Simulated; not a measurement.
# C2H5FSn: rigid scan of one bond length from a Python script

How does the energy of C2H5FSn change as one bond is stretched? Wanted for C2H5FSn: a rigid scan of one bond length. SMILES: C=[CH][SnH2][F].

Program: an electronic-structure code, driven from Python. Level of theory: CAM-B3LYP/def2-SVP. These are calculated values, not measurements.

## (1) Starting point

Bond lengths: C1–C2 1.278 Å, C2–Sn3 2.091 Å, Sn3–F4 2.003 Å, C1–H5 1.145 Å, C1–H6 1.096 Å, C2–H7 1.060 Å, Sn3–H8 1.786 Å, Sn3–H9 1.742 Å. Angles: C1–C2–Sn3 118.8°, C1–C2–H7 123.0°, Sn3–C2–H7 118.2°, C2–C1–H5 119.5°, C2–C1–H6 126.5°, H5–C1–H6 114.0°, C2–Sn3–F4 112.0°, C2–Sn3–H8 110.9°, C2–Sn3–H9 111.1°, F4–Sn3–H8 105.7°, F4–Sn3–H9 109.6°, H8–Sn3–H9 107.4°.

No structure file is read: the coordinates are typed or built in the script.

## (2) The script

Contents of run_scan.py:

```python
"""Stretching a bond of C2H5FSn, the rest held rigid."""

import dft as az
from ase import Atoms
import numpy as np

config = {
    "basis": "def2-SVP",
    "xc": "CAM-B3LYP",
}

atoms = Atoms(["C", "C", "Sn", "F", "H", "H", "H", "H", "H"], positions=[
    (-1.1413, 1.0796, -0.2462),
    (-0.8769, -0.1651, -0.1293),
    (1.0972, -0.7451, 0.2425),
    (2.3445, -0.1219, -1.1953),
    (-2.2143, 1.4088, -0.4724),
    (-0.4278, 1.9074, -0.1699),
    (-1.6139, -0.9217, -0.2153),
    (1.7011, -0.0138, 1.7559),
    (1.2199, -2.4744, 0.4128),
])
geometry = az.Crystal.molecule_from_ase(atoms)

symbols = [site.symbol for site in geometry.cartesian_sites]
start = np.array([site.position_ang for site in geometry.cartesian_sites])
axis = (start[4] - start[0]) / np.linalg.norm(start[4] - start[0])
moving = [4]
lengths, energies = [1.008, 1.053, 1.099, 1.145, 1.191, 1.237, 1.282, 1.351], []
for length in lengths:
    xyz = start.copy()
    xyz[moving] += (length - np.linalg.norm(start[4] - start[0])) * axis
    point = az.Crystal.molecule()
    for symbol, place in zip(symbols, xyz):
        point = point.atom(symbol, place.tolist())
    model = (
        point.calculation()
        .basis(gaussian=config["basis"])  # the orbital basis, by name
        .functional(config["xc"])
    )
    report = model.run(threads=1).report
    energies.append(report["free_energy_ev"])
    print(f"r = {length:6.3f} A  E = {energies[-1]:.5f} eV  <S^2> = {abs(report['mean_field']['state']['spin_squared']):.3f}")

# quartic fit about the minimum
fit = np.polynomial.Polynomial.fit(lengths, np.array(energies) - min(energies), 4).convert()
roots = [r.real for r in fit.deriv().roots() if abs(r.imag) < 1e-9 and fit.deriv(2)(r.real) > 0]
r_e = min(roots, key=lambda r: abs(r - lengths[int(np.argmin(energies))]))
print(f"minimum of the fit at {r_e:.4f} A, force constant {fit.deriv(2)(r_e):.2f} eV/A^2")
```

## (3) The input behind the calls

The package turns the script's settings into the engine's input (first run):

```yaml
crystal:
  periodic: [false, false, false]
  atoms:
    - { symbol: C, position_ang: [-1.1413, 1.0796, -0.2462] }
    - { symbol: C, position_ang: [-0.8769, -0.1651, -0.1293] }
    - { symbol: Sn, position_ang: [1.0972, -0.7451, 0.2425] }
    - { symbol: F, position_ang: [2.3445, -0.1219, -1.1953] }
    - { symbol: H, position_ang: [-2.0859713839436993, 1.3694283500412543, -0.445346940398942] }
    - { symbol: H, position_ang: [-0.4278, 1.9074, -0.1699] }
    - { symbol: H, position_ang: [-1.6139, -0.9217, -0.2153] }
    - { symbol: H, position_ang: [1.7011, -0.0138, 1.7559] }
    - { symbol: H, position_ang: [1.2199, -2.4744, 0.4128] }
basis:
  gaussian:
    orbitals: def2-SVP
hamiltonian:
  xc: cam_b3lyp
```

## (4) The run

On the command line:

```console
$ python run_scan.py
```

Standard output:

```text
r =  1.008 A  E = -10696.32026 eV  <S^2> = 0.000
r =  1.053 A  E = -10696.44924 eV  <S^2> = 0.000
r =  1.099 A  E = -10696.48909 eV  <S^2> = 0.000
r =  1.145 A  E = -10696.45720 eV  <S^2> = 0.000
r =  1.191 A  E = -10696.37050 eV  <S^2> = 0.000
r =  1.237 A  E = -10696.24236 eV  <S^2> = 0.000
r =  1.282 A  E = -10696.08704 eV  <S^2> = 0.000
r =  1.351 A  E = -10695.80871 eV  <S^2> = 0.000
minimum of the fit at 1.0997 A, force constant 33.85 eV/A^2
```

Run time: 58 s. Hardware: 1 thread of Intel Xeon Platinum 8259CL at 2.50GHz (Skylake/Cascade Lake), shared host; peak memory 0.28 GiB.

## (5) Inputs of later runs

The engine's inputs for some of the other runs:

Run 4, against run 1:

```diff
@@ -8 +8 @@
-    - { symbol: H, position_ang: [-2.0859713839436993, 1.3694283500412543, -0.445346940398942] }
+    - { symbol: H, position_ang: [-2.2143642208487457, 1.4088197031718612, -0.47241353844919504] }
```

Run 6, against run 1:

```diff
@@ -8 +8 @@
-    - { symbol: H, position_ang: [-2.0859713839436993, 1.3694283500412543, -0.445346940398942] }
+    - { symbol: H, position_ang: [-2.3005842281134488, 1.4352722906756266, -0.490589648088781] }
```

Run 8, against run 1:

```diff
@@ -8 +8 @@
-    - { symbol: H, position_ang: [-2.0859713839436993, 1.3694283500412543, -0.445346940398942] }
+    - { symbol: H, position_ang: [-2.4074220632023193, 1.4680504969302923, -0.5131122187291376] }
```

## (6) The engine's runs

The 8 runs, in the order started:

```
run  distance (Å)  energy from run 3 (eV)  SCF cycles  CPU time (s)
  1          1.01                  0.1688          17           6.9
  2          1.05                  0.0398          18           7.1
  3          1.10                  0.0000          18           6.6
  4          1.15                  0.0319          18           7.1
  5          1.19                  0.1186          18             7
  6          1.24                  0.2467          18           7.3
  7          1.28                  0.4020          18           6.9
  8          1.35                  0.6804          18           7.5
```

## (7) Results

| quantity | value |
| --- | --- |
| bond length at the fit's minimum | 1.0997 Å |
| runs compared | 8 |
| range of energy | 0.680 eV |
| lowest point, distance (Å) | 1.10 |

The curve has its lowest point inside the range, at 1.10. The ends stand 0.169 and 0.68 eV above it. The distance scanned is the script's pair 0, 4. Reading the output:
- The rest of the molecule is held rigid at a force-field or estimated start geometry, and the basis set is modest; single-reference methods fail as a bond breaks.
- def2 sets replace the cores of elements past krypton by effective core potentials.
- The orbitals are restricted, so S² is zero by construction.
